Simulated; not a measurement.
# IrRu2: properties of a relaxed candidate, part 2 of 3

Aim: for this structure of IrRu2, see whether it has a gap, which orbitals make up the states near it and how charge is shared, tighten the relaxation, test it by its phonons and repeat the electronic structure at other levels of theory.

DFT PBE, scalar-relativistic, plane waves, PAW.

## (3) Tight relaxation for the response runs, on the response runs' mesh and smearing

input.yaml reads:

```yaml
crystal:
  lattice:
    - [-1.3531298, 1.3531298, 5.7458812]
    - [1.3531298, -1.3531298, 5.7458812]
    - [1.3531298, 1.3531298, -5.7458812]
  atoms:
    - { symbol: Ru, position: [0.331366, 0.331366, 0.0] }
    - { symbol: Ru, position: [0.668634, 0.668634, 0.0] }
    - { symbol: Ir, position: [0.0, 0.0, 0.0] }
basis:
  ecutwfc: 420
kpoints:
  mp_grid: { grid: [24, 24, 24] }
hamiltonian:
  xc: pbe
scf:
  occupations: { method: fermi_dirac, width: 0.15 }
output:
  forces: true
  stress: true
  eigenvalues: true
relax:
  adjacent_minimum: "off"
  f_tol: 0.001
  max_steps: 60
  cell: { stress_tol: 0.01 }
```

On the command line:

```console
> dft run input.yaml --threads 1 --pin off --max-ram 3072MiB --backend cpu --events-out ev --progress --plain --runs-dir out
```

The program printed:

```text
Warning: RAYON_NUM_THREADS=1 ignored (pool sized by the plan → 1); use --threads N
basis.fft_grid_basis auto: the FFT boxes are laid along the combinations [[1, 0, 1], [0, 1, 1], [0, 0, 1]] of the cell's own vectors, 2.706, 2.706 and 6.056 Å long. The dense box has 20×20×45 points. Along the cell's own vectors, as sized, it would have 45×45×45, 5.06 times as many. Of the 16 symmetry operations that the crystal satisfies within crystal.symmetry.tolerance (time reversal apart; of a slab, those that keep its plane) the dense box along the cell's own vectors carries 16, and the one as laid loses 12 of those. basis.fft_grid_basis: typed keeps the cell's own vectors: state it where this run's energies or levels are differenced outside the engine with another run's, or held beside a run that keeps those vectors.
band count auto-derived: 31 (N_el = 49.0; filled up to band 25; 30 by the electrons, moments and atoms)
Engine: dft, x86_64-unknown-linux-gnu
Pseudopotentials: kind: paw
Pseudopotential: Ru, paw, valence charge 16, recommended cutoff 420 eV (normal), Ru.paw
Pseudopotential: Ir, paw, valence charge 17, recommended cutoff 420 eV (normal), Ir.paw
Functional definition: PBE
  parameter kappa = 0.804
  parameter beta = 0.06672455060314922
  exchange = pbe_x(kappa = kappa, mu = beta*pi^2/3)
  correlation = pbe_c(beta = beta)
Crystal: 3 atoms, lattice volume = 42.082 Å³
Basis set: ecut = 420 eV, 831 PW (Γ), FFT grids on a1+a3, a2+a3, a3, exchange–correlation on 40×40×90 points (8 copies of the dense FFT grid, shifted against one another)
Bands: 31, of which v1, the nominal top of the filled ones, is band 25 counted from 1 (24 counted from 0)
Symmetry: 16 space group operations
Space group: I4/mmm (ITA 139), of the structure as read, at distance tolerance 3.5e-5 Å
k-points: 1063 of 13824
Non-local potential: Ru, projectors of the file, l = 0: 3, l = 1: 2, l = 2: 2, l = 3: 1
Non-local potential: Ir, projectors of the file, l = 0: 3, l = 1: 2, l = 2: 2, l = 3: 1
PAW form: soft (Blöchl's): semilocal exchange-correlation on the pseudo side does not see the compensation charge
PAW one-centre angular grid: Ru, 590 points (default); XC on 64 Gauss nodes
PAW one-centre angular grid: Ir, 590 points (default); XC on 64 Gauss nodes
Initial density: superposition of atomic densities (neutral atoms: chi_scale 0, normalization atom), corrected by the library's trained network
Initial wavefunctions: pseudopotential atomic-orbital guess
Functional: x = pbe(κ = 0.804, μ = 0.2195149727645171), c = pbe(β = 0.06672455060314922)
SCF iter   1: F=—  HF=-23692.775005 eV  |F-HF|=—  |Δ(HF+E_count)|=         —  Δρ=1.20e-2  dr2=1.97e-1  ethr=1.77e-3  ⟨swp⟩=5.0  Hψ=111474  notcnv=0
preconditioner: auto → Kerker (q_TF=auto, 2.798 Å⁻¹)  [metal: Δε(μ)=0.002 eV  Ē_g=6.966 eV  σ=0.150 eV  W_gap=0.00  n_scr=12 (ndim 8)  ℏωp=28.6 eV  f_vac=0.000  D(μ)=2.99/eV (n_scr^D=34)]
SCF iter   2: F=—  HF=-23692.769443 eV  |F-HF|=—  |Δ(HF+E_count)|=   5.56e-3  Δρ=6.53e-3  dr2=7.11e-2  ethr=4.02e-4  ⟨swp⟩=1.0  Hψ=41457  notcnv=0
SCF iter   3: F=—  HF=-23692.764825 eV  |F-HF|=—  |Δ(HF+E_count)|=   4.62e-3  Δρ=1.04e-3  dr2=1.89e-3  ethr=1.45e-4  ⟨swp⟩=1.0  Hψ=32953  notcnv=0
SCF iter   4: F=—  HF=-23692.764548 eV  |F-HF|=—  |Δ(HF+E_count)|=   2.77e-4  Δρ=2.76e-4  dr2=5.69e-5  ethr=3.87e-6  ⟨swp⟩=2.6  Hψ=53203  notcnv=0
SCF iter   5: F=—  HF=-23692.764545 eV  |F-HF|=—  |Δ(HF+E_count)|=   3.67e-6  Δρ=9.03e-5  dr2=2.97e-6  ethr=1.16e-7  ⟨swp⟩=1.5  Hψ=41333  notcnv=0
SCF iter   6: F=—  HF=-23692.764544 eV  |F-HF|=—  |Δ(HF+E_count)|=   3.89e-7  Δρ=2.03e-5  dr2=1.78e-7  ethr=6.06e-9  ⟨swp⟩=2.0  Hψ=45812  notcnv=0
SCF iter   7: F=-23692.764544 eV  HF=-23692.764544 eV  |F-HF|=4.50e-9  |Δ(HF+E_count)|=   1.31e-8  Δρ=6.09e-6  dr2=1.23e-8  ethr=2.04e-10  ⟨swp⟩=4.7  Hψ=126159  notcnv=0
SCF 1 converged in 7 iterations: F = -23692.764544 eV  dr2 = 1.23e-8
relax step   1: F+E_penalty+E_count = -23692.76454424 eV  Δ(F+E_penalty+E_count) = +0.000e0 eV  max|allowed force component| = 3.078e-2 eV/Å  Δτ_max = 0.0000 Å  P = +0.660 GPa  Ω = 42.082 Å³  (7 SCF iters, dr2 threshold 1.00e-7 eV, accepted)
Crystal: 3 atoms, lattice volume = 42.298 Å³
Initial density: handed on by an earlier stage of this run
Initial wavefunctions: those handed on with the density
iter 1 solved again at ethr=2.01e-7 eV; its pass at ethr=3.10e-3 eV (dr2=9.83e-5 eV) is discarded
SCF iter   1: F=—  HF=-23692.764281 eV  |F-HF|=—  |Δ(HF+E_count)|=         —  Δρ=4.92e-4  dr2=1.06e-4  ethr=2.01e-7  ⟨swp⟩=2.0  Hψ=144742  notcnv=0
preconditioner: auto → Kerker (q_TF=auto, 2.796 Å⁻¹)  [metal: Δε(μ)=0.001 eV  Ē_g=6.931 eV  σ=0.150 eV  W_gap=0.00  n_scr=12 (ndim 8)  ℏωp=28.5 eV  f_vac=0.000  D(μ)=3.00/eV (n_scr^D=42)]
SCF iter   2: F=—  HF=-23692.764271 eV  |F-HF|=—  |Δ(HF+E_count)|=   9.83e-6  Δρ=2.80e-4  dr2=3.39e-5  ethr=2.01e-7  ⟨swp⟩=1.0  Hψ=32953  notcnv=0
SCF iter   3: F=—  HF=-23692.764268 eV  |F-HF|=—  |Δ(HF+E_count)|=   3.56e-6  Δρ=3.90e-5  dr2=1.14e-6  ethr=6.92e-8  ⟨swp⟩=2.1  Hψ=46231  notcnv=0
iter 4 did not close the SCF: its close was put off for the readings that it lacked (scf_convergence_deferred on its scf_iter line)
SCF iter   4: F=-23692.764268 eV  HF=-23692.764268 eV  |F-HF|=5.86e-8  |Δ(HF+E_count)|=   1.08e-7  Δρ=8.51e-6  dr2=7.37e-8  ethr=2.33e-9  ⟨swp⟩=1.0  Hψ=32955  notcnv=0
iter 5 did not close the SCF: its close was put off for the readings that it lacked (scf_convergence_deferred on its scf_iter line)
SCF iter   5: F=-23692.764268 eV  HF=-23692.764268 eV  |F-HF|=3.27e-9  |Δ(HF+E_count)|=   6.11e-9  Δρ=2.10e-6  dr2=3.83e-9  ethr=1.50e-10  ⟨swp⟩=2.5  Hψ=45252  notcnv=0
SCF iter   6: F=-23692.764268 eV  HF=-23692.764268 eV  |F-HF|=4.73e-11  |Δ(HF+E_count)|=  4.47e-10  Δρ=6.24e-7  dr2=1.05e-10  ethr=7.82e-12  ⟨swp⟩=1.4  Hψ=94726  notcnv=0
SCF 2 converged in 6 iterations: F = -23692.764268 eV  dr2 = 1.05e-10
relax step   2: F+E_penalty+E_count = -23692.76426757 eV  Δ(F+E_penalty+E_count) = +2.767e-4 eV  max|allowed force component| = 1.744e-2 eV/Å  Δτ_max = 0.0025 Å  P = -0.960 GPa  Ω = 42.298 Å³  energy of the carried Pulay correction = -9.953e-5 eV  (6 SCF iters, dr2 threshold 3.00e-7 eV, rejected (line search))
Crystal: 3 atoms, lattice volume = 42.172 Å³
iter 1 solved again at ethr=6.75e-8 eV; its pass at ethr=3.10e-3 eV (dr2=3.31e-5 eV) is discarded
SCF iter   1: F=—  HF=-23692.764733 eV  |F-HF|=—  |Δ(HF+E_count)|=         —  Δρ=2.70e-4  dr2=3.41e-5  ethr=6.75e-8  ⟨swp⟩=2.0  Hψ=142416  notcnv=0
preconditioner: auto → Kerker (q_TF=auto, 2.797 Å⁻¹)  [metal: Δε(μ)=0.002 eV  Ē_g=6.958 eV  σ=0.150 eV  W_gap=0.00  n_scr=12 (ndim 8)  ℏωp=28.6 eV  f_vac=0.000  D(μ)=2.98/eV (n_scr^D=34)]
SCF iter   2: F=—  HF=-23692.764732 eV  |F-HF|=—  |Δ(HF+E_count)|=   1.04e-7  Δρ=1.53e-4  dr2=1.06e-5  ethr=6.75e-8  ⟨swp⟩=1.0  Hψ=32953  notcnv=0
SCF iter   3: F=—  HF=-23692.764729 eV  |F-HF|=—  |Δ(HF+E_count)|=   3.58e-6  Δρ=2.17e-5  dr2=3.11e-7  ethr=2.16e-8  ⟨swp⟩=2.1  Hψ=46138  notcnv=0
SCF iter   4: F=—  HF=-23692.764728 eV  |F-HF|=—  |Δ(HF+E_count)|=   1.17e-6  Δρ=4.43e-6  dr2=1.86e-8  ethr=6.35e-10  ⟨swp⟩=1.0  Hψ=32955  notcnv=0
SCF iter   5: F=—  HF=-23692.764728 eV  |F-HF|=—  |Δ(HF+E_count)|=   1.54e-9  Δρ=1.15e-6  dr2=1.10e-9  ethr=3.80e-11  ⟨swp⟩=2.3  Hψ=45220  notcnv=0
SCF iter   6: F=—  HF=-23692.764728 eV  |F-HF|=—  |Δ(HF+E_count)|=  1.31e-10  Δρ=3.21e-7  dr2=2.85e-11  ethr=2.25e-12  ⟨swp⟩=2.4  Hψ=56361  notcnv=0
SCF iter   7: F=—  HF=-23692.764728 eV  |F-HF|=—  |Δ(HF+E_count)|=    0.00e0  Δρ=5.23e-8  dr2=1.60e-12  ethr=1.00e-12  ⟨swp⟩=1.0  Hψ=32953  notcnv=0
SCF iter   8: F=-23692.764728 eV  HF=-23692.764728 eV  |F-HF|=7.28e-12  |Δ(HF+E_count)|=    0.00e0  Δρ=1.92e-8  dr2=1.04e-13  ethr=1.00e-12  ⟨swp⟩=4.2  Hψ=117194  notcnv=0
SCF 3 converged in 8 iterations: F = -23692.764728 eV  dr2 = 1.04e-13
relax step   3: F+E_penalty+E_count = -23692.76472770 eV  Δ(F+E_penalty+E_count) = -1.835e-4 eV  max|allowed force component| = 4.706e-3 eV/Å  Δτ_max = 0.0013 Å  P = -0.023 GPa  Ω = 42.172 Å³  energy of the carried Pulay correction = -4.160e-5 eV  (8 SCF iters, accepted)
Crystal: 3 atoms, lattice volume = 42.170 Å³
iter 1 solved again at ethr=7.12e-11 eV; its pass at ethr=3.10e-3 eV (dr2=3.49e-8 eV) is discarded
SCF iter   1: F=—  HF=-23692.764729 eV  |F-HF|=—  |Δ(HF+E_count)|=         —  Δρ=1.45e-5  dr2=3.26e-8  ethr=7.12e-11  ⟨swp⟩=2.1  Hψ=141503  notcnv=0
SCF iter   2: F=—  HF=-23692.764729 eV  |F-HF|=—  |Δ(HF+E_count)|=   6.74e-7  Δρ=8.28e-6  dr2=1.21e-8  ethr=6.65e-11  ⟨swp⟩=1.0  Hψ=32953  notcnv=0
iter 3 did not close the SCF: its close was put off for the readings that it lacked (scf_convergence_deferred on its scf_iter line)
SCF iter   3: F=-23692.764729 eV  HF=-23692.764729 eV  |F-HF|=9.46e-10  |Δ(HF+E_count)|=  3.86e-10  Δρ=1.14e-6  dr2=1.23e-9  ethr=2.47e-11  ⟨swp⟩=1.8  Hψ=46811  notcnv=0
iter 4 did not close the SCF: its close was put off for the readings that it lacked (scf_convergence_deferred on its scf_iter line)
SCF iter   4: F=-23692.764729 eV  HF=-23692.764729 eV  |F-HF|=8.73e-11  |Δ(HF+E_count)|=  1.67e-10  Δρ=2.74e-7  dr2=9.67e-11  ethr=2.52e-12  ⟨swp⟩=1.8  Hψ=38260  notcnv=0
iter 5 did not close the SCF: its close was put off for the readings that it lacked (scf_convergence_deferred on its scf_iter line)
SCF iter   5: F=-23692.764729 eV  HF=-23692.764729 eV  |F-HF|=0.00e0  |Δ(HF+E_count)|=  1.46e-11  Δρ=7.04e-8  dr2=1.82e-12  ethr=1.00e-12  ⟨swp⟩=1.0  Hψ=32953  notcnv=0
iter 6 did not close the SCF: its close was put off for the readings that it lacked (scf_convergence_deferred on its scf_iter line)
SCF iter   6: F=-23692.764729 eV  HF=-23692.764729 eV  |F-HF|=7.28e-12  |Δ(HF+E_count)|=    0.00e0  Δρ=1.74e-8  dr2=1.49e-13  ethr=1.00e-12  ⟨swp⟩=1.0  Hψ=32953  notcnv=0
SCF iter   7: F=-23692.764729 eV  HF=-23692.764729 eV  |F-HF|=0.00e0  |Δ(HF+E_count)|=  7.28e-12  Δρ=5.23e-9  dr2=1.08e-14  ethr=1.00e-12  ⟨swp⟩=1.6  Hψ=72096  notcnv=0
SCF 4 converged in 7 iterations: F = -23692.764729 eV  dr2 = 1.08e-14
relax step   4: F+E_penalty+E_count = -23692.76472941 eV  Δ(F+E_penalty+E_count) = -1.701e-6 eV  max|allowed force component| = 2.407e-3 eV/Å  Δτ_max = 0.0001 Å  P = -0.011 GPa  Ω = 42.170 Å³  energy of the carried Pulay correction = -4.091e-5 eV  (7 SCF iters, dr2 threshold 2.07e-9 eV, accepted)
Crystal: 3 atoms, lattice volume = 42.169 Å³
iter 1 solved again at ethr=7.61e-11 eV; its pass at ethr=3.10e-3 eV (dr2=3.73e-8 eV) is discarded
SCF iter   1: F=—  HF=-23692.764730 eV  |F-HF|=—  |Δ(HF+E_count)|=         —  Δρ=1.51e-5  dr2=3.50e-8  ethr=7.61e-11  ⟨swp⟩=2.1  Hψ=141494  notcnv=0
SCF iter   2: F=—  HF=-23692.764730 eV  |F-HF|=—  |Δ(HF+E_count)|=   6.71e-7  Δρ=8.63e-6  dr2=1.32e-8  ethr=7.15e-11  ⟨swp⟩=1.0  Hψ=32953  notcnv=0
SCF iter   3: F=—  HF=-23692.764730 eV  |F-HF|=—  |Δ(HF+E_count)|=  4.29e-10  Δρ=1.18e-6  dr2=1.36e-9  ethr=2.70e-11  ⟨swp⟩=1.8  Hψ=46751  notcnv=0
iter 4 did not close the SCF: its close was put off for the readings that it lacked (scf_convergence_deferred on its scf_iter line)
SCF iter   4: F=-23692.764730 eV  HF=-23692.764730 eV  |F-HF|=1.02e-10  |Δ(HF+E_count)|=  1.67e-10  Δρ=2.83e-7  dr2=1.03e-10  ethr=2.77e-12  ⟨swp⟩=1.8  Hψ=38152  notcnv=0
iter 5 did not close the SCF: its close was put off for the readings that it lacked (scf_convergence_deferred on its scf_iter line)
SCF iter   5: F=-23692.764730 eV  HF=-23692.764730 eV  |F-HF|=0.00e0  |Δ(HF+E_count)|=  1.46e-11  Δρ=7.18e-8  dr2=1.88e-12  ethr=1.00e-12  ⟨swp⟩=1.0  Hψ=32953  notcnv=0
iter 6 did not close the SCF: its close was put off for the readings that it lacked (scf_convergence_deferred on its scf_iter line)
SCF iter   6: F=-23692.764730 eV  HF=-23692.764730 eV  |F-HF|=0.00e0  |Δ(HF+E_count)|=  7.28e-12  Δρ=1.77e-8  dr2=1.57e-13  ethr=1.00e-12  ⟨swp⟩=1.0  Hψ=32953  notcnv=0
iter 7 did not close the SCF: its close was put off for the readings that it lacked (scf_convergence_deferred on its scf_iter line)
SCF iter   7: F=-23692.764730 eV  HF=-23692.764730 eV  |F-HF|=7.28e-12  |Δ(HF+E_count)|=    0.00e0  Δρ=6.89e-9  dr2=1.27e-14  ethr=1.00e-12  ⟨swp⟩=1.0  Hψ=32953  notcnv=0
SCF iter   8: F=-23692.764730 eV  HF=-23692.764730 eV  |F-HF|=7.28e-12  |Δ(HF+E_count)|=    0.00e0  Δρ=3.14e-9  dr2=3.49e-15  ethr=1.00e-12  ⟨swp⟩=2.0  Hψ=73120  notcnv=0
SCF 5 converged in 8 iterations: F = -23692.764730 eV  dr2 = 3.49e-15
relax step   5: F+E_penalty+E_count = -23692.76473043 eV  Δ(F+E_penalty+E_count) = -1.028e-6 eV  max|allowed force component| = 2.108e-6 eV/Å  Δτ_max = 0.0001 Å  P = +0.000 GPa  Ω = 42.169 Å³  energy of the carried Pulay correction = -4.024e-5 eV  (8 SCF iters, dr2 threshold 5.05e-10 eV, accepted)
Initial wavefunctions: pseudopotential atomic-orbital guess (no wavefunctions were taken with the density)
iter 1 solved again at ethr=1.71e-8 eV; its pass at ethr=3.10e-3 eV (dr2=8.39e-6 eV) is discarded
SCF iter   1: F=—  HF=-23692.764770 eV  |F-HF|=—  |Δ(HF+E_count)|=         —  Δρ=3.70e-5  dr2=1.43e-8  ethr=1.71e-8  ⟨swp⟩=3.1  Hψ=210609  notcnv=0
SCF iter   2: F=—  HF=-23692.764770 eV  |F-HF|=—  |Δ(HF+E_count)|=   1.27e-7  Δρ=1.89e-5  dr2=3.74e-9  ethr=2.93e-11  ⟨swp⟩=2.3  Hψ=59275  notcnv=0
SCF iter   3: F=—  HF=-23692.764770 eV  |F-HF|=—  |Δ(HF+E_count)|=   2.75e-7  Δρ=2.86e-7  dr2=6.55e-12  ethr=7.64e-12  ⟨swp⟩=1.1  Hψ=33018  notcnv=0
iter 4 did not close the SCF: its close was put off for the readings that it lacked (scf_convergence_deferred on its scf_iter line)
SCF iter   4: F=-23692.764770 eV  HF=-23692.764770 eV  |F-HF|=7.28e-12  |Δ(HF+E_count)|=  2.91e-11  Δρ=6.97e-8  dr2=9.10e-13  ethr=1.00e-12  ⟨swp⟩=1.1  Hψ=33028  notcnv=0
iter 5 did not close the SCF: its close was put off for the readings that it lacked (scf_convergence_deferred on its scf_iter line)
SCF iter   5: F=-23692.764770 eV  HF=-23692.764770 eV  |F-HF|=7.28e-12  |Δ(HF+E_count)|=  1.46e-11  Δρ=1.58e-8  dr2=6.18e-14  ethr=1.00e-12  ⟨swp⟩=1.0  Hψ=32953  notcnv=0
iter 6 did not close the SCF: its close was put off for the readings that it lacked (scf_convergence_deferred on its scf_iter line)
SCF iter   6: F=-23692.764770 eV  HF=-23692.764770 eV  |F-HF|=7.28e-12  |Δ(HF+E_count)|=  3.64e-12  Δρ=4.21e-9  dr2=5.33e-15  ethr=1.00e-12  ⟨swp⟩=1.0  Hψ=32953  notcnv=0
iter 7 did not close the SCF: its close was put off for the readings that it lacked (scf_convergence_deferred on its scf_iter line)
SCF iter   7: F=-23692.764770 eV  HF=-23692.764770 eV  |F-HF|=3.64e-12  |Δ(HF+E_count)|=    0.00e0  Δρ=1.69e-9  dr2=5.03e-16  ethr=1.00e-12  ⟨swp⟩=1.0  Hψ=32953  notcnv=0
SCF iter   8: F=-23692.764770 eV  HF=-23692.764770 eV  |F-HF|=7.28e-12  |Δ(HF+E_count)|=  1.09e-11  Δρ=4.97e-10  dr2=1.59e-16  ethr=1.00e-12  ⟨swp⟩=2.0  Hψ=92074  notcnv=0
SCF 6 converged in 8 iterations: F = -23692.764770 eV  dr2 = 1.59e-16
relax step   6: F+E_penalty+E_count = -23692.76477008 eV  Δ(F+E_penalty+E_count) = -3.965e-5 eV  max|allowed force component| = 1.881e-7 eV/Å  Δτ_max = 0.0000 Å  P = -0.002 GPa  Ω = 42.169 Å³  stress off target by 1.63e-3 GPa  SCF on the basis re-selected at this cell (its energy is not comparable with the rows above)  (8 SCF iters)
basis re-selected at this cell: Δ(F+E_penalty+E_count) = -3.965e-5 eV, ΔP = -0.002 GPa vs the last step (what re-selecting the basis moved, of the pressure what is left beyond the Pulay correction that the steps carried, after the strain that the cell walked since its last selection, with what the two solves' SCF thresholds leave and, on support functions, any second-order correction that the steps lacked; it is no measure of the basis error at this ecutwfc). This SCF's stress stands 1.63e-3 GPa from its target on what of the cell is left free (relax.cell.stress_tol is 1.00e-2 GPa) and its largest allowed force component is 1.88e-7 eV/Å (relax.f_tol is 1.00e-3 eV/Å): within both
SCF converged after 8 iterations
Free energy (F): -23692.764770 eV
Harris-Foulkes:  -23692.764770 eV  (|F-HF|=7.28e-12)
Internal energy: -23692.542047 eV  (E = F + TS)
E sigma→0 (E₀):  -23692.653409 eV
Entropy (-TS):   -0.222723 eV (-74.241 meV/atom)
Fermi energy:    23.597089 eV
--- Per-component energies (eV) ---
  E_band       = -215.633578
  E_kinetic    = 1649.246356
  E_local      = -3645.751217  (includes V_loc(G=0)·N_el)
  E_nonlocal   = 758.918148
  E_hartree    = 1237.404843
  E_xc         = -648.578490
  E_vxc        = -777.908704  (∫ρ·V_xc dr)
  E_paw        = -16144.712812  (= ΣΔE_a)
  E_vpaw       = -674.947547  (= ΣTr[D̂ρ^β])
  E_aug_tail   = -0.000300  (compensation charges beyond the density's cutoff)
  E_ewald      = -6899.068576
  E_smearing   = -0.222723  (= −TS)
  E_closure    = 0.000000  (closes the sum)
  Σ components = -23692.764770   (vs F -23692.764770, Δ=0.00e0)
--- Forces (eV/Å), atoms counted from 1 ---
  atom   1  Ru     0.00000000    -0.00000000    -0.00000019
  atom   2  Ru     0.00000000    -0.00000000     0.00000019
  atom   3  Ir     0.00000000     0.00000000     0.00000000
  max |Σ_I F_I| component: 3.52e-19 eV/Å
--- Stress (GPa, compression-positive) ---
       -0.001627      -0.000000      -0.000000
       -0.000000      -0.001627      -0.000000
        0.000000       0.000000      -0.001313
  P = ⅓ Tr σ = -0.0015 GPa (-0.015 kbar)
--- Band table (eV; the first three rows and the last of 1063) ---
  k-point 0: bands = ["-68.9038", "-49.4428", "-49.3219", "-25.7890", "-25.5682", "-25.5682", "-19.6393", "-19.1940", "-19.1940", "-19.1302", "-18.9898", "-18.9898", "14.4907", "17.2919", "17.6746", "17.9512", "18.3928", "20.6902", "20.6902", "20.7915", "22.7818", "22.9530", "23.1451", "23.3793", "23.6693", "23.6693", "23.9843", "23.9843", "24.3559", "24.6508", "38.0937"]
  k-point 1: bands = ["-68.9030", "-49.4400", "-49.3211", "-25.7876", "-25.5754", "-25.5749", "-19.6353", "-19.2156", "-19.2029", "-19.1150", "-19.0007", "-18.9967", "14.5911", "17.3747", "17.7337", "18.0276", "18.4461", "20.6144", "20.7390", "20.8443", "22.3705", "22.4311", "23.0643", "23.2541", "23.6668", "23.9826", "24.0002", "24.0364", "24.8002", "24.8487", "38.2607"]
  k-point 2: bands = ["-68.9008", "-49.4318", "-49.3188", "-25.7832", "-25.5964", "-25.5944", "-19.6241", "-19.2564", "-19.2291", "-19.0927", "-19.0320", "-19.0166", "14.8861", "17.6167", "17.9095", "18.2500", "18.6034", "20.3987", "20.8649", "21.0016", "21.5919", "21.7102", "22.8114", "23.2939", "23.6609", "23.8105", "23.9785", "24.0118", "25.6192", "25.6445", "37.7702"]
  k-point 1062: bands = ["-68.9038", "-49.4431", "-49.3216", "-25.7894", "-25.5682", "-25.5682", "-19.6177", "-19.1915", "-19.1915", "-19.1529", "-18.9923", "-18.9923", "15.2239", "17.0028", "17.0551", "17.3054", "19.3776", "20.0975", "21.3777", "21.3777", "21.7339", "21.7339", "21.7375", "22.4127", "23.4639", "23.6688", "25.0297", "25.5712", "25.5712", "26.5985", "36.1151"]
--- Relaxed structure (5 steps of the walk, 4 accepted, 1 SCFs on fresh bases) ---
  F+E_penalty+E_count = -23692.76477008 eV   max|allowed force component| = 1.881e-7 eV/Å   (the final SCF, on the basis selected at the relaxed cell)
  cell:  # Å, volume = 42.1690 Å³
    - [-1.354086312025128, 1.354086312025128, 5.749643375319005]
    - [1.354086312025128, -1.354086312025128, 5.749643375319005]
    - [1.354086312025128, 1.354086312025128, -5.749643375319005]
  atoms:
    - { symbol: Ru, position: [0.3312313360368495, 0.3312313360368495, -1.2014198761881632e-35] }
    - { symbol: Ru, position: [0.6687686639631504, 0.6687686639631504, -3.0954492908346464e-35] }
    - { symbol: Ir, position: [-3.9310846280836277e-22, -3.931084628083564e-22, 5.797998989537503e-36] }
```

It took 7.7 min on 1 thread of Intel Xeon Platinum 8259CL at 2.50GHz (Skylake/Cascade Lake), shared host; peak memory 1.3 GiB.

Relaxation path:

| step | E - E(step 1) (eV/cell) | largest force component (eV/Å) | pressure (GPa) | volume (Å³) |
| --- | --- | --- | --- | --- |
| 1 | 0.0000 | 0.0308 | 0.66 | 42.08 |
| 2 | 0.0003 | 0.0174 | -0.96 | 42.30 |
| 3 | -0.0002 | 0.0047 | -0.02 | 42.17 |
| 4 | -0.0002 | 0.0024 | -0.01 | 42.17 |
| 5 | -0.0002 | 0.0000 | 0.00 | 42.17 |
| 6 | -0.0002 | 0.0000 | 0.00 | 42.17 |

Step 1 is the start. Step 6 repeats the geometry before it on a plane-wave basis chosen anew for that cell, so its energy need not be comparable with the rows above. Step 2 was tried and not accepted.

Lengths and angles in the start's conventional setting:

|  | before | after | change |
| --- | --- | --- | --- |
| a (Å) | 2.706 | 2.708 | +0.1 % |
| b (Å) | 2.706 | 2.708 | +0.1 % |
| c (Å) | 11.492 | 11.499 | +0.1 % |
| volume (Å³/atom) | 14.03 | 14.06 | +0.2 % |
| shortest distance (Å) | 2.676 | 2.675 | 0.0 % |
| space group (0.01 Å) | I4/mmm | I4/mmm | same |

Forces and stress were held to the start's 16 operations: a distortion of lower symmetry was not tested.

(Continued in part 3 of 3.)
